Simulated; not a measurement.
**Sb3P: a trial structure relaxed**

Where does Sb3P go from the start given, Li3N type (P6/mmm, No. 191)?

Computed with an electronic-structure code (DFT PBE, scalar-relativistic, plane waves, PAW, unless a step's input says otherwise).

## Step 1: The starting structure

It takes space group P6/mmm (No. 191, hexagonal). Conventional cell: a = 4.869 Å, b = 4.869 Å, c = 5.139 Å, α = 90.00°, β = 90.00°, γ = 120.00°. Sb (site symmetry 6/mmm) has 2 P at 2.57 Å as nearest neighbours. Around Sb (site symmetry -6m2) lie 3 Sb at 2.81 Å and 3 P at 2.81 Å. P (site symmetry 6/mmm) has 8 Sb at 2.57 to 2.81 Å as nearest neighbours.

As a file:

```
Sb P
1.0
     4.86948    0.00000    0.00000
    -2.43474    4.21709    0.00000
     0.00000    0.00000    5.13923
Sb P
3 1
Direct
  0.00000 0.00000 0.50000
  0.33333 0.66667 0.00000
  0.66667 0.33333 0.00000
  0.00000 0.00000 0.00000
```

This is candidate A: Li3N type (P6/mmm, No. 191).

## Step 2: Probe: one point at the start (candidate A)

The input, input.yaml:

```yaml
crystal:
  lattice:
    - [4.8694769118, 0.0, 0.0]
    - [-2.4347384559, 4.2170907089, 0.0]
    - [0.0, 0.0, 5.1392275696]
  atoms:
    - { symbol: Sb, position: [0.0, 0.0, 0.5] }
    - { symbol: Sb, position: [0.3333333333, 0.6666666667, 0.0] }
    - { symbol: Sb, position: [0.6666666667, 0.3333333333, 0.0] }
    - { symbol: P, position: [0.0, 0.0, 0.0] }
basis:
  ecutwfc: 420
kpoints:
  mp_grid: { grid: [6, 6, 4] }
hamiltonian:
  xc: pbe
scf:
  occupations: { method: gaussian, width: 0.1 }
  lower_state_search: "off"
output:
  forces: true
  stress: true
  eigenvalues: true
```

Run with:

```sh
> dft run input.yaml --threads 1 --pin off --max-ram 2560MiB --backend cpu --events-out ev --progress --plain --runs-dir out
```

Output, cut to the lines that bear on the results:

```text
Warning: RAYON_NUM_THREADS=1 ignored (pool sized by the plan → 1); use --threads N
[...]
Pseudopotentials: kind: paw
Pseudopotential: Sb, paw, valence charge 15, recommended cutoff 420 eV (normal), Sb.paw
Pseudopotential: P, paw, valence charge 5, recommended cutoff 420 eV (normal), P.paw
Functional definition: PBE
[...]
Crystal: 4 atoms, lattice volume = 105.534 Å³
Basis set: ecut = 420 eV, 2039 PW (Γ), exchange–correlation on 72×72×72 points (8 copies of the dense FFT grid, shifted against one another)
Bands: 30, of which v1, the nominal top of the filled ones, is band 25 counted from 1 (24 counted from 0)
Symmetry: 24 space group operations
Space group: P6/mmm (ITA 191), of the structure as read, at distance tolerance 4.7e-5 Å
[...]
SCF converged after 8 iterations
Free energy (F): -20205.630012 eV
[...]
E sigma→0 (E₀):  -20205.623840 eV
Entropy (-TS):   -0.012344 eV (-3.086 meV/atom)
Fermi energy:    10.003356 eV
[...]
--- Forces (eV/Å), atoms counted from 1 ---
  atom   1  Sb     0.00000000    -0.00000000     0.00000000
  atom   2  Sb     0.00000000     0.00000000     0.00000000
  atom   3  Sb     0.00000000    -0.00000000     0.00000000
  atom   4  P      0.00000000     0.00000000     0.00000000
[...]
--- Stress (GPa, compression-positive) ---
       13.526702      -0.000000       0.000000
       -0.000000      13.526702       0.000000
        0.000000       0.000000       1.575238
  P = ⅓ Tr σ = 9.5429 GPa (95.429 kbar)
--- Band table (eV; the first three rows and the last of 21) ---
[...]
```

Wall time 4.7 s (1 thread of Arm Neoverse V1, shared host); peak memory 0.36 GiB.

The probe gives pressure 9.5 GPa, largest force 0.00 eV/Å, gap on this mesh none (metal). Stress or forces are large, so a loose relaxation on a coarse mesh comes first.

## Step 3: A loose first relaxation (candidate A)

input.yaml, as its differences from that of step 2:

```diff
@@ -23 +23,6 @@
   eigenvalues: true
+relax:
+  adjacent_minimum: "off"
+  f_tol: 0.04
+  max_steps: 70
+  cell: { stress_tol: 0.4 }
```

Run with:

```sh
> dft run input.yaml --threads 1 --pin off --max-ram 2560MiB --backend cpu --events-out ev --progress --plain --runs-dir out
```

Output:

```text
Warning: RAYON_NUM_THREADS=1 ignored (pool sized by the plan → 1); use --threads N
Engine: dft, aarch64-unknown-linux-gnu
Pseudopotentials: kind: paw
Pseudopotential: Sb, paw, valence charge 15, recommended cutoff 420 eV (normal), Sb.paw
Pseudopotential: P, paw, valence charge 5, recommended cutoff 420 eV (normal), P.paw
Functional definition: PBE
  parameter kappa = 0.804
  parameter beta = 0.06672455060314922
  exchange = pbe_x(kappa = kappa, mu = beta*pi^2/3)
  correlation = pbe_c(beta = beta)
Crystal: 4 atoms, lattice volume = 105.534 Å³
Basis set: ecut = 420 eV, 2039 PW (Γ), exchange–correlation on 72×72×72 points (8 copies of the dense FFT grid, shifted against one another)
Bands: 30, of which v1, the nominal top of the filled ones, is band 25 counted from 1 (24 counted from 0)
Symmetry: 24 space group operations
Space group: P6/mmm (ITA 191), of the structure as read, at distance tolerance 4.7e-5 Å
k-points: 21 of 144
Non-local potential: Sb, projectors of the file, l = 0: 2, l = 1: 2, l = 2: 2, l = 3: 2
Non-local potential: P, projectors of the file, l = 0: 2, l = 1: 2, l = 2: 2
PAW form: soft (Blöchl's): semilocal exchange-correlation on the pseudo side does not see the compensation charge
PAW one-centre angular grid: Sb, 590 points (default); XC on 64 Gauss nodes
PAW one-centre angular grid: P, 110 points (default); XC on 64 Gauss nodes
Initial density: superposition of atomic densities (neutral atoms: chi_scale 0, normalization atom), corrected by the library's trained network
Initial wavefunctions: pseudopotential atomic-orbital guess
Functional: x = pbe(κ = 0.804, μ = 0.2195149727645171), c = pbe(β = 0.06672455060314922)
SCF iter   1: F=—  HF=-20205.643664 eV  |F-HF|=—  |Δ(HF+E_count)|=         —  Δρ=4.65e-3  dr2=5.01e-2  ethr=1.77e-3  ⟨swp⟩=7.1  Hψ=2849  notcnv=0
preconditioner: auto → Kerker (q_TF=auto, 2.409 Å⁻¹)  [metal: Δε(μ)=0.063 eV  Ē_g=7.842 eV  σ=0.100 eV  W_gap=0.34  n_scr=20 (ndim 8)  ℏωp=16.2 eV  f_vac=0.000  D(μ)=1.96/eV (n_scr^D=8)]
SCF iter   2: F=—  HF=-20205.633411 eV  |F-HF|=—  |Δ(HF+E_count)|=   1.03e-2  Δρ=2.45e-3  dr2=1.42e-2  ethr=1.00e-4  ⟨swp⟩=1.8  Hψ=844  notcnv=0
SCF iter   3: F=—  HF=-20205.630353 eV  |F-HF|=—  |Δ(HF+E_count)|=   3.06e-3  Δρ=6.49e-4  dr2=1.06e-3  ethr=2.83e-5  ⟨swp⟩=2.0  Hψ=750  notcnv=0
SCF iter   4: F=—  HF=-20205.630064 eV  |F-HF|=—  |Δ(HF+E_count)|=   2.89e-4  Δρ=2.85e-4  dr2=2.55e-4  ethr=2.11e-6  ⟨swp⟩=2.4  Hψ=960  notcnv=0
SCF iter   5: F=—  HF=-20205.630013 eV  |F-HF|=—  |Δ(HF+E_count)|=   5.12e-5  Δρ=1.12e-4  dr2=3.31e-5  ethr=5.10e-7  ⟨swp⟩=2.0  Hψ=777  notcnv=0
SCF iter   6: F=—  HF=-20205.630010 eV  |F-HF|=—  |Δ(HF+E_count)|=   2.30e-6  Δρ=3.54e-5  dr2=2.28e-6  ethr=6.63e-8  ⟨swp⟩=2.0  Hψ=824  notcnv=0
SCF iter   7: F=—  HF=-20205.630012 eV  |F-HF|=—  |Δ(HF+E_count)|=   2.00e-6  Δρ=1.04e-5  dr2=1.26e-7  ethr=4.55e-9  ⟨swp⟩=2.1  Hψ=810  notcnv=0
SCF iter   8: F=-20205.630012 eV  HF=-20205.630012 eV  |F-HF|=5.86e-10  |Δ(HF+E_count)|=   1.10e-7  Δρ=3.06e-6  dr2=1.25e-8  ethr=2.00e-10  ⟨swp⟩=8.8  Hψ=2807  notcnv=0
SCF 1 converged in 8 iterations: F = -20205.630012 eV  dr2 = 1.25e-8
relax step   1: F+E_penalty+E_count = -20205.63001235 eV  Δ(F+E_penalty+E_count) = +0.000e0 eV  max|allowed force component| = 5.551e-17 eV/Å  Δτ_max = 0.0000 Å  P = +9.543 GPa  Ω = 105.534 Å³  (8 SCF iters, dr2 threshold 1.00e-7 eV, accepted)
Crystal: 4 atoms, lattice volume = 116.692 Å³
Basis set: ecut = 420 eV, 2267 PW (Γ), exchange–correlation on 72×72×72 points (8 copies of the dense FFT grid, shifted against one another)
Initial density: handed on by an earlier stage of this run
Initial wavefunctions: those handed on with the density
iter 1 solved again at ethr=1.16e-4 eV; its pass at ethr=3.10e-3 eV (dr2=5.78e-2 eV) is discarded
SCF iter   1: F=—  HF=-20206.218566 eV  |F-HF|=—  |Δ(HF+E_count)|=         —  Δρ=4.08e-3  dr2=5.89e-2  ethr=1.16e-4  ⟨swp⟩=1.6  Hψ=4059  notcnv=0
preconditioner: auto → LDOS  [metal: Δε(μ)=0.005 eV  Ē_g=7.341 eV  σ=0.100 eV  W_gap=0.03  n_scr=20 (ndim 8)  ℏωp=15.4 eV  f_vac=0.011  D(μ)=5.43/eV (n_scr^D=58)  β→1.0]
SCF iter   2: F=—  HF=-20206.208915 eV  |F-HF|=—  |Δ(HF+E_count)|=   9.65e-3  Δρ=1.37e-3  dr2=5.20e-3  ethr=1.16e-4  ⟨swp⟩=1.9  Hψ=684  notcnv=0
SCF iter   3: F=—  HF=-20206.208055 eV  |F-HF|=—  |Δ(HF+E_count)|=   8.61e-4  Δρ=6.27e-4  dr2=1.13e-3  ethr=1.04e-5  ⟨swp⟩=2.2  Hψ=879  notcnv=0
SCF iter   4: F=—  HF=-20206.207843 eV  |F-HF|=—  |Δ(HF+E_count)|=   2.12e-4  Δρ=2.45e-4  dr2=9.63e-5  ethr=2.25e-6  ⟨swp⟩=2.0  Hψ=1140  notcnv=0
SCF iter   5: F=—  HF=-20206.207807 eV  |F-HF|=—  |Δ(HF+E_count)|=   3.53e-5  Δρ=7.82e-5  dr2=1.30e-5  ethr=1.93e-7  ⟨swp⟩=2.0  Hψ=1147  notcnv=0
SCF iter   6: F=—  HF=-20206.207806 eV  |F-HF|=—  |Δ(HF+E_count)|=   1.26e-6  Δρ=1.78e-5  dr2=1.19e-6  ethr=2.61e-8  ⟨swp⟩=2.4  Hψ=948  notcnv=0
SCF iter   7: F=-20206.207806 eV  HF=-20206.207806 eV  |F-HF|=7.29e-9  |Δ(HF+E_count)|=   1.32e-7  Δρ=3.87e-6  dr2=1.76e-8  ethr=8.00e-10  ⟨swp⟩=8.0  Hψ=2799  notcnv=0
SCF 2 converged in 7 iterations: F = -20206.207806 eV  dr2 = 1.76e-8
relax step   2: F+E_penalty+E_count = -20206.20780577 eV  Δ(F+E_penalty+E_count) = -5.778e-1 eV  max|allowed force component| = 3.238e-17 eV/Å  Δτ_max = 0.0000 Å  P = +2.405 GPa  Ω = 116.692 Å³  energy of the carried Pulay correction = -2.628e-3 eV  (7 SCF iters, dr2 threshold 4.00e-7 eV, accepted)
Crystal: 4 atoms, lattice volume = 122.514 Å³
Basis set: ecut = 420 eV, 2387 PW (Γ), exchange–correlation on 72×72×72 points (8 copies of the dense FFT grid, shifted against one another)
iter 1 solved again at ethr=4.54e-5 eV; its pass at ethr=3.10e-3 eV (dr2=2.27e-2 eV) is discarded
SCF iter   1: F=—  HF=-20206.419888 eV  |F-HF|=—  |Δ(HF+E_count)|=         —  Δρ=3.04e-3  dr2=2.29e-2  ethr=4.54e-5  ⟨swp⟩=2.0  Hψ=4157  notcnv=0
preconditioner: auto → LDOS  [metal: Δε(μ)=0.015 eV  Ē_g=7.105 eV  σ=0.100 eV  W_gap=0.09  n_scr=20 (ndim 8)  ℏωp=15.0 eV  f_vac=0.021  D(μ)=3.49/eV (n_scr^D=20)  β→1.0]
SCF iter   2: F=—  HF=-20206.414287 eV  |F-HF|=—  |Δ(HF+E_count)|=   5.60e-3  Δρ=8.21e-4  dr2=1.11e-3  ethr=4.54e-5  ⟨swp⟩=2.0  Hψ=847  notcnv=0
SCF iter   3: F=—  HF=-20206.414174 eV  |F-HF|=—  |Δ(HF+E_count)|=   1.13e-4  Δρ=2.09e-4  dr2=1.06e-4  ethr=2.22e-6  ⟨swp⟩=2.9  Hψ=1287  notcnv=0
SCF iter   4: F=—  HF=-20206.414156 eV  |F-HF|=—  |Δ(HF+E_count)|=   1.85e-5  Δρ=8.50e-5  dr2=1.26e-5  ethr=2.13e-7  ⟨swp⟩=2.0  Hψ=1046  notcnv=0
SCF iter   5: F=—  HF=-20206.414153 eV  |F-HF|=—  |Δ(HF+E_count)|=   3.17e-6  Δρ=2.20e-5  dr2=1.62e-6  ethr=2.52e-8  ⟨swp⟩=2.0  Hψ=1037  notcnv=0
SCF iter   6: F=-20206.414153 eV  HF=-20206.414153 eV  |F-HF|=5.81e-9  |Δ(HF+E_count)|=   3.03e-8  Δρ=3.92e-6  dr2=3.22e-8  ethr=8.00e-10  ⟨swp⟩=7.9  Hψ=2795  notcnv=0
SCF 3 converged in 6 iterations: F = -20206.414153 eV  dr2 = 3.22e-8
relax step   3: F+E_penalty+E_count = -20206.41415254 eV  Δ(F+E_penalty+E_count) = -2.063e-1 eV  max|allowed force component| = 1.480e-16 eV/Å  Δτ_max = 0.0000 Å  P = +0.352 GPa  Ω = 122.514 Å³  energy of the carried Pulay correction = -3.902e-3 eV  (6 SCF iters, dr2 threshold 4.00e-7 eV, accepted)
Crystal: 4 atoms, lattice volume = 123.982 Å³
Basis set: ecut = 420 eV, 2411 PW (Γ), exchange–correlation on 72×72×72 points (8 copies of the dense FFT grid, shifted against one another)
iter 1 solved again at ethr=5.16e-6 eV; its pass at ethr=3.10e-3 eV (dr2=2.58e-3 eV) is discarded
SCF iter   1: F=—  HF=-20206.426318 eV  |F-HF|=—  |Δ(HF+E_count)|=         —  Δρ=1.01e-3  dr2=2.64e-3  ethr=5.16e-6  ⟨swp⟩=1.9  Hψ=3897  notcnv=0
preconditioner: auto → LDOS  [metal: Δε(μ)=0.074 eV  Ē_g=7.044 eV  σ=0.100 eV  W_gap=0.40  n_scr=26 (ndim 8)  ℏωp=14.9 eV  f_vac=0.024  D(μ)=2.80/eV (n_scr^D=20)  β→1.0]
SCF iter   2: F=—  HF=-20206.425685 eV  |F-HF|=—  |Δ(HF+E_count)|=   6.33e-4  Δρ=3.76e-4  dr2=3.98e-4  ethr=5.16e-6  ⟨swp⟩=2.0  Hψ=844  notcnv=0
SCF iter   3: F=—  HF=-20206.425599 eV  |F-HF|=—  |Δ(HF+E_count)|=   8.54e-5  Δρ=4.49e-5  dr2=2.69e-6  ethr=7.95e-7  ⟨swp⟩=2.0  Hψ=842  notcnv=0
SCF iter   4: F=-20206.425601 eV  HF=-20206.425601 eV  |F-HF|=1.22e-8  |Δ(HF+E_count)|=   1.12e-6  Δρ=1.30e-5  dr2=2.01e-7  ethr=8.00e-10  ⟨swp⟩=8.4  Hψ=2806  notcnv=0
SCF 4 converged in 4 iterations: F = -20206.425601 eV  dr2 = 2.01e-7
relax step   4: F+E_penalty+E_count = -20206.42560053 eV  Δ(F+E_penalty+E_count) = -1.145e-2 eV  max|allowed force component| = 1.110e-16 eV/Å  Δτ_max = 0.0000 Å  P = -0.090 GPa  Ω = 123.982 Å³  energy of the carried Pulay correction = -4.215e-3 eV  (4 SCF iters, dr2 threshold 4.00e-7 eV, accepted)
Crystal: 4 atoms, lattice volume = 123.635 Å³
iter 1 solved again at ethr=4.64e-7 eV; its pass at ethr=3.10e-3 eV (dr2=2.32e-4 eV) is discarded
SCF iter   1: F=—  HF=-20206.427902 eV  |F-HF|=—  |Δ(HF+E_count)|=         —  Δρ=3.15e-4  dr2=2.85e-4  ethr=4.64e-7  ⟨swp⟩=3.0  Hψ=3593  notcnv=0
preconditioner: auto → LDOS  [metal: Δε(μ)=0.051 eV  Ē_g=7.056 eV  σ=0.100 eV  W_gap=0.28  n_scr=20 (ndim 8)  ℏωp=14.9 eV  f_vac=0.025  D(μ)=2.94/eV (n_scr^D=20)  β→1.0]
SCF iter   2: F=—  HF=-20206.427839 eV  |F-HF|=—  |Δ(HF+E_count)|=   6.25e-5  Δρ=1.20e-4  dr2=4.06e-5  ethr=4.64e-7  ⟨swp⟩=2.0  Hψ=844  notcnv=0
SCF iter   3: F=-20206.427829 eV  HF=-20206.427829 eV  |F-HF|=1.12e-7  |Δ(HF+E_count)|=   9.88e-6  Δρ=1.34e-5  dr2=2.83e-7  ethr=8.00e-10  ⟨swp⟩=6.9  Hψ=3331  notcnv=0
SCF 5 converged in 3 iterations: F = -20206.427829 eV  dr2 = 2.83e-7
relax step   5: F+E_penalty+E_count = -20206.42782904 eV  Δ(F+E_penalty+E_count) = -2.229e-3 eV  max|allowed force component| = 1.850e-16 eV/Å  Δτ_max = 0.0000 Å  P = -0.009 GPa  Ω = 123.635 Å³  energy of the carried Pulay correction = -4.141e-3 eV  (3 SCF iters, dr2 threshold 4.00e-7 eV, accepted)
Initial wavefunctions: pseudopotential atomic-orbital guess (no wavefunctions were taken with the density)
iter 1 solved again at ethr=4.27e-7 eV; its pass at ethr=3.10e-3 eV (dr2=2.14e-4 eV) is discarded
SCF iter   1: F=—  HF=-20206.436084 eV  |F-HF|=—  |Δ(HF+E_count)|=         —  Δρ=1.65e-4  dr2=4.99e-6  ethr=4.27e-7  ⟨swp⟩=3.8  Hψ=4409  notcnv=0
preconditioner: auto → LDOS  [metal: Δε(μ)=0.056 eV  Ē_g=7.057 eV  σ=0.100 eV  W_gap=0.31  n_scr=20 (ndim 8)  ℏωp=14.9 eV  f_vac=0.025  D(μ)=2.92/eV (n_scr^D=20)  β→1.0]
SCF iter   2: F=—  HF=-20206.436125 eV  |F-HF|=—  |Δ(HF+E_count)|=   4.11e-5  Δρ=1.75e-5  dr2=2.68e-7  ethr=9.99e-9  ⟨swp⟩=2.4  Hψ=1177  notcnv=0
SCF iter   3: F=—  HF=-20206.436125 eV  |F-HF|=—  |Δ(HF+E_count)|=   7.85e-7  Δρ=8.19e-6  dr2=7.00e-8  ethr=5.36e-10  ⟨swp⟩=2.3  Hψ=1177  notcnv=0
SCF iter   4: F=—  HF=-20206.436124 eV  |F-HF|=—  |Δ(HF+E_count)|=   3.09e-8  Δρ=2.67e-6  dr2=8.49e-9  ethr=1.40e-10  ⟨swp⟩=2.0  Hψ=1152  notcnv=0
SCF iter   5: F=-20206.436124 eV  HF=-20206.436124 eV  |F-HF|=5.24e-10  |Δ(HF+E_count)|=   3.84e-9  Δρ=6.17e-7  dr2=5.19e-10  ethr=5.12e-12  ⟨swp⟩=7.9  Hψ=2957  notcnv=0
SCF 6 converged in 5 iterations: F = -20206.436124 eV  dr2 = 5.19e-10
relax step   6: F+E_penalty+E_count = -20206.43612447 eV  Δ(F+E_penalty+E_count) = -8.295e-3 eV  max|allowed force component| = 1.850e-16 eV/Å  Δτ_max = 0.0000 Å  P = +0.103 GPa  Ω = 123.635 Å³  stress off target by 1.76e-1 GPa  SCF on the basis re-selected at this cell (its energy is not comparable with the rows above)  (5 SCF iters)
basis re-selected at this cell: Δ(F+E_penalty+E_count) = -8.295e-3 eV, ΔP = +0.112 GPa vs the last step (what re-selecting the basis moved, of the pressure what is left beyond the Pulay correction that the steps carried, after the strain that the cell walked since its last selection, with what the two solves' SCF thresholds leave and, on support functions, any second-order correction that the steps lacked; it is no measure of the basis error at this ecutwfc). This SCF's stress stands 1.76e-1 GPa from its target on what of the cell is left free (relax.cell.stress_tol is 4.00e-1 GPa) and its largest allowed force component is 1.85e-16 eV/Å (relax.f_tol is 4.00e-2 eV/Å): within both
SCF converged after 5 iterations
Free energy (F): -20206.436124 eV
Harris-Foulkes:  -20206.436124 eV  (|F-HF|=5.24e-10)
Internal energy: -20206.421524 eV  (E = F + TS)
E sigma→0 (E₀):  -20206.428824 eV
Entropy (-TS):   -0.014601 eV (-3.650 meV/atom)
Fermi energy:    7.803654 eV
--- Per-component energies (eV) ---
  E_band       = -590.959296
  E_kinetic    = 686.372493
  E_local      = -5416.224431  (includes V_loc(G=0)·N_el)
  E_nonlocal   = 1118.600077
  E_hartree    = 2426.200118
  E_xc         = -474.150190
  E_vxc        = -345.848687  (∫ρ·V_xc dr)
  E_paw        = -14292.828218  (= ΣΔE_a)
  E_vpaw       = -1486.257016  (= ΣTr[D̂ρ^β])
  E_aug_tail   = -0.000001  (compensation charges beyond the density's cutoff)
  E_ewald      = -4254.391372
  E_smearing   = -0.014601  (= −TS)
  E_closure    = -0.000000  (closes the sum)
  Σ components = -20206.436124   (vs F -20206.436124, Δ=0.00e0)
--- Forces (eV/Å), atoms counted from 1 ---
  atom   1  Sb     0.00000000     0.00000000     0.00000000
  atom   2  Sb     0.00000000     0.00000000     0.00000000
  atom   3  Sb     0.00000000    -0.00000000    -0.00000000
  atom   4  P      0.00000000     0.00000000     0.00000000
  max |Σ_I F_I| component: 9.25e-18 eV/Å
--- Stress (GPa, compression-positive) ---
        0.175747       0.000000      -0.000000
        0.000000       0.175747      -0.000000
       -0.000000      -0.000000      -0.041258
  P = ⅓ Tr σ = 0.1034 GPa (1.034 kbar)
--- Band table (eV; the first three rows and the last of 21) ---
  k-point 0: bands = ["-21.5613", "-21.4958", "-21.4958", "-21.4753", "-21.4753", "-21.3712", "-21.3712", "-21.3486", "-21.3318", "-21.3318", "-21.3152", "-21.3152", "-21.2965", "-21.2965", "-21.2768", "-5.1745", "-1.4700", "1.2406", "1.5020", "2.0559", "3.7091", "3.7091", "4.7132", "4.7132", "6.9416", "8.8792", "8.8792", "9.5185", "11.7987", "12.8000"]
  k-point 1: bands = ["-21.5594", "-21.4960", "-21.4960", "-21.4755", "-21.4755", "-21.3712", "-21.3712", "-21.3485", "-21.3317", "-21.3317", "-21.3150", "-21.3150", "-21.2967", "-21.2967", "-21.2766", "-4.9435", "-1.6869", "-0.3481", "1.2845", "3.9594", "3.9594", "4.7716", "4.7716", "4.9704", "6.3769", "7.7729", "7.7729", "9.0336", "12.8555", "12.8555"]
  k-point 2: bands = ["-21.5574", "-21.4961", "-21.4961", "-21.4756", "-21.4756", "-21.3712", "-21.3712", "-21.3483", "-21.3316", "-21.3316", "-21.3148", "-21.3148", "-21.2969", "-21.2969", "-21.2763", "-4.6206", "-2.2568", "-0.7824", "1.3301", "4.3054", "4.3054", "4.8328", "4.8328", "5.7519", "6.8701", "6.8701", "8.6321", "8.6863", "9.5228", "12.1457"]
  k-point 20: bands = ["-21.5574", "-21.4959", "-21.4959", "-21.4753", "-21.4753", "-21.4117", "-21.3689", "-21.3689", "-21.3359", "-21.3145", "-21.3145", "-21.2930", "-21.2860", "-21.2860", "-21.2737", "-3.4879", "-2.0776", "-1.6859", "-1.6859", "4.8676", "4.8676", "5.2802", "5.5659", "5.5659", "8.8882", "8.9884", "8.9884", "9.7253", "10.4908", "10.4908"]
--- Relaxed structure (5 steps of the walk, 5 accepted, 1 SCFs on fresh bases) ---
  F+E_penalty+E_count = -20206.43612447 eV   max|allowed force component| = 1.850e-16 eV/Å   (the final SCF, on the basis selected at the relaxed cell)
  cell:  # Å, volume = 123.6348 Å³
    - [5.341363582086803, 0.0, 0.0]
    - [-2.6706817910434015, 4.625756552936219, 0.0]
    - [0.0, 0.0, 5.003867439204702]
  atoms:
    - { symbol: Sb, position: [3.313628553580532e-34, 1.8172709021871008e-34, 0.5] }
    - { symbol: Sb, position: [0.33333333333333326, 0.6666666666666666, 0.0] }
    - { symbol: Sb, position: [0.6666666666666667, 0.33333333333333326, 0.0] }
    - { symbol: P, position: [1.279012789849339e-35, 4.138810693462768e-34, 0.0] }
```

Wall time 30 s (1 thread of Arm Neoverse V1, shared host); peak memory 0.38 GiB.

The steps of the relaxation:

| step | energy from step 1 (eV/cell) | largest force component (eV/Å) | pressure (GPa) | volume (Å³) |
| --- | --- | --- | --- | --- |
| 1 | 0.0000 | 0.0000 | 9.54 | 105.53 |
| 2 | -0.5778 | 0.0000 | 2.41 | 116.69 |
| 3 | -0.7841 | 0.0000 | 0.35 | 122.51 |
| 4 | -0.7956 | 0.0000 | -0.09 | 123.98 |
| 5 | -0.7978 | 0.0000 | -0.01 | 123.63 |
| 6 | -0.8061 | 0.0000 | 0.10 | 123.63 |

Step 1 is the start. Step 6 repeats the geometry before it on a plane-wave basis chosen anew for that cell, so its energy need not be comparable with the rows above.

|  | before | after | change |
| --- | --- | --- | --- |
| a (Å) | 4.869 | 5.341 | +9.7 % |
| b (Å) | 4.869 | 5.341 | +9.7 % |
| c (Å) | 5.139 | 5.004 | -2.6 % |
| volume (Å³/atom) | 26.38 | 30.91 | +17.2 % |
| shortest distance (Å) | 2.570 | 2.502 | -2.6 % |
| space group (0.01 Å) | P6/mmm | P6/mmm | same |


Forces and stress were held to the start's 24 operations: a distortion of lower symmetry was not tested.

(Part 1 of 2 ends here.)
